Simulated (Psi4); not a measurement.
# PBE/def2-SVP (core potential, sweep point 2) run of C2H3In (SMILES C#[C][InH2])

What is the vertical ionisation energy of C2H3In at PBE/def2-SVP (core potential, sweep point 2)? 

Program for the calculation: Psi4 1.11.

## (1) The system as given

The species is C2H3In (6 atoms), meant as a singlet with charge 0. As SMILES, `C#[C][InH2]`. The shape is that of a PBE0-D4/def2-TZVP optimisation.

Bond lengths: C1–C2 1.210 Å, C2–In3 2.097 Å, C1–H4 1.067 Å, In3–H5 1.713 Å, In3–H6 1.713 Å. Angles: C1–C2–In3 180.0°, C2–C1–H4 180.0°, C2–In3–H5 117.0°, C2–In3–H6 117.0°, H5–In3–H6 126.0°.

## (2) The energy at PBE/def2-SVP (core potential, sweep point 2)

Contents of calc.inp:

```
memory 1.6 GB

molecule {
  C     -0.186600    -1.928000     0.015100
  C     -0.070400    -0.723400     0.005900
  In     0.131900     1.363900    -0.010600
  H     -0.289000    -2.989600     0.023300
  H      0.673500     2.081500    -1.468800
  H     -0.259400     2.195500     1.435000
  units angstrom
  symmetry c1
}

set basis def2-SVP
set puream true
set scf_type pk
set dft_radial_points 99
set dft_spherical_points 590

e = energy("pbe")
```

On the command line:

```console
$ psi4 -n 1 calc.inp calc.out
```

calc.out:

```text
[...]
    !!!  WARNING: ECP capability is in beta. Please check occupations closely.  !!!
[...]
  Running in c1 symmetry.
[...]
  Nuclear repulsion =   91.358346393140707
[...]
  Multiplicity = 1
[...]
  Nalpha       = 18
  Nbeta        = 18
[...]
    Number of basis functions: 69
[...]
   @RKS iter   1:  -267.54480671668210   -8.95645e-01   1.02185e-02 DIIS/ADIIS
[...]
   @RKS iter   9:  -267.87138496701914   -1.59315e-07   4.00112e-07 DIIS
[...]
    Orbital Energies [Eh]
    ---------------------
    Doubly Occupied:
       1A     -9.893175     2A     -9.882387     3A     -4.492089
       4A     -2.940800     5A     -2.928679     6A     -2.927950
       7A     -0.707658     8A     -0.700166     9A     -0.698915
      10A     -0.697635    11A     -0.695729    12A     -0.650029
      13A     -0.477371    14A     -0.406061    15A     -0.291243
      16A     -0.274275    17A     -0.251275    18A     -0.238666
[...]
  @RKS Final Energy:  -267.87138496701914
   => Energetics <=
    Nuclear Repulsion Energy =             91.3583463931407067
    One-Electron Energy =                -620.0986477282469878
    Two-Electron Energy =                 289.3067236855927717
    DFT Exchange-Correlation Energy =     -28.4378073175056159
    Empirical Dispersion Energy =           0.0000000000000000
    VV10 Nonlocal Energy =                  0.0000000000000000
    Total Energy =                       -267.8713849670191394
[...]
 Multipole Moments:
 ------------------------------------------------------------------------------------
     Multipole            Electronic (a.u.)      Nuclear  (a.u.)        Total (a.u.)
 ------------------------------------------------------------------------------------
 L = 1.  Multiply by 2.5417464519 to convert [e a0] to [Debye]
 Dipole X            :          3.2968709           -3.2900290            0.0068419
 Dipole Y            :         34.0641124          -33.9949526            0.0691598
 Dipole Z            :         -0.2661572            0.2657071           -0.0004501
 Magnitude           :                                                    0.0694989
[...]
```

Run time: 8.1 s. Hardware: 1 thread of Intel Xeon Platinum 8488C (Sapphire Rapids), shared host; peak memory 0.81 GiB.

## (3) The doublet cation

Contents of job.inp:

```
memory 1600 MB

molecule geom {
  1 2
  C     -0.186600    -1.928000     0.015100
  C     -0.070400    -0.723400     0.005900
  In     0.131900     1.363900    -0.010600
  H     -0.289000    -2.989600     0.023300
  H      0.673500     2.081500    -1.468800
  H     -0.259400     2.195500     1.435000
  units angstrom
  symmetry c1
}

set basis def2-SVP
set reference uks
set puream true
set scf_type pk
set dft_radial_points 99
set dft_spherical_points 590
set maxiter 100

energy('pbe')
```

On the command line:

```console
$ psi4 job.inp job.out -n 1
```

job.out:

```text
[...]
    !!!  WARNING: ECP capability is in beta. Please check occupations closely.  !!!
[...]
  Running in c1 symmetry.
[...]
  Nuclear repulsion =   91.358346393140707
[...]
  Multiplicity = 2
[...]
  Nalpha       = 18
  Nbeta        = 17
[...]
    Number of basis functions: 69
[...]
   @UKS iter   1:  -267.18117149001182   -5.32010e-01   9.88536e-03 DIIS/ADIIS
[...]
   @UKS iter  13:  -267.52121207637947   -1.07533e-08   1.64975e-07 DIIS
[...]
   @S^2 Observed:                7.554364243E-01
[...]
    Orbital Energies [Eh]
    ---------------------
    Alpha Occupied:
       1A    -10.154236     2A    -10.135859     3A     -4.723974
       4A     -3.169943     5A     -3.162536     6A     -3.160584
       7A     -0.938353     8A     -0.935578     9A     -0.930533
      10A     -0.928754    11A     -0.927477    12A     -0.908965
      13A     -0.704317    14A     -0.637943    15A     -0.526916
      16A     -0.519631    17A     -0.493087    18A     -0.490158
    Alpha Virtual:
      19A     -0.299109    20A     -0.241793    21A     -0.232899
      22A     -0.194314    23A     -0.157703    24A     -0.092217
      25A     -0.088877    26A     -0.073582    27A     -0.033914
[...]
  @UKS Final Energy:  -267.52121207637947
   => Energetics <=
    Nuclear Repulsion Energy =             91.3583463931407067
    One-Electron Energy =                -611.5983694333685889
    Two-Electron Energy =                 280.8669106625037557
    DFT Exchange-Correlation Energy =     -28.1480996986553080
    Empirical Dispersion Energy =           0.0000000000000000
    VV10 Nonlocal Energy =                  0.0000000000000000
    Total Energy =                       -267.5212120763794701
  UHF NO Occupations:
  HONO-2 :   16  A 1.9990200
  HONO-1 :   17  A 1.9985581
[...]
 Multipole Moments:
 ------------------------------------------------------------------------------------
     Multipole            Electronic (a.u.)      Nuclear  (a.u.)        Total (a.u.)
 ------------------------------------------------------------------------------------
 L = 1.  Multiply by 2.5417464519 to convert [e a0] to [Debye]
 Dipole X            :          3.1901182           -3.2900290           -0.0999108
 Dipole Y            :         32.9592363          -33.9949526           -1.0357163
 Dipole Z            :         -0.2578048            0.2657071            0.0079023
 Magnitude           :                                                    1.0405541
[...]
```

It took 14 s on 1 thread of Intel Xeon Platinum 8488C (Sapphire Rapids), shared host; peak memory 0.81 GiB.

## (4) Outcome

At PBE/def2-SVP (core potential, sweep point 2):

```
                                          quantity          value
                      singlet C2H3In: total energy  -267.87138 Eh
                     singlet C2H3In: dipole moment         0.18 D
                       singlet C2H3In: HOMO energy       -6.49 eV
                       singlet C2H3In: LUMO energy       -2.68 eV
                     singlet C2H3In: HOMO–LUMO gap        3.81 eV
                      doublet cation: total energy  -267.52121 Eh
doublet cation: HOMO energy (highest over α and β)      -13.17 eV
 doublet cation: LUMO energy (lowest over α and β)      -12.50 eV
                              doublet cation: ⟨S²⟩          0.755
vertical ionisation energy (to the doublet cation)       9.529 eV
```

In words: Removing an electron at fixed nuclei costs 9.53 eV (919 kJ/mol). The negative HOMO energy of the first species, 6.49 eV, lies 3.03 eV below that difference.
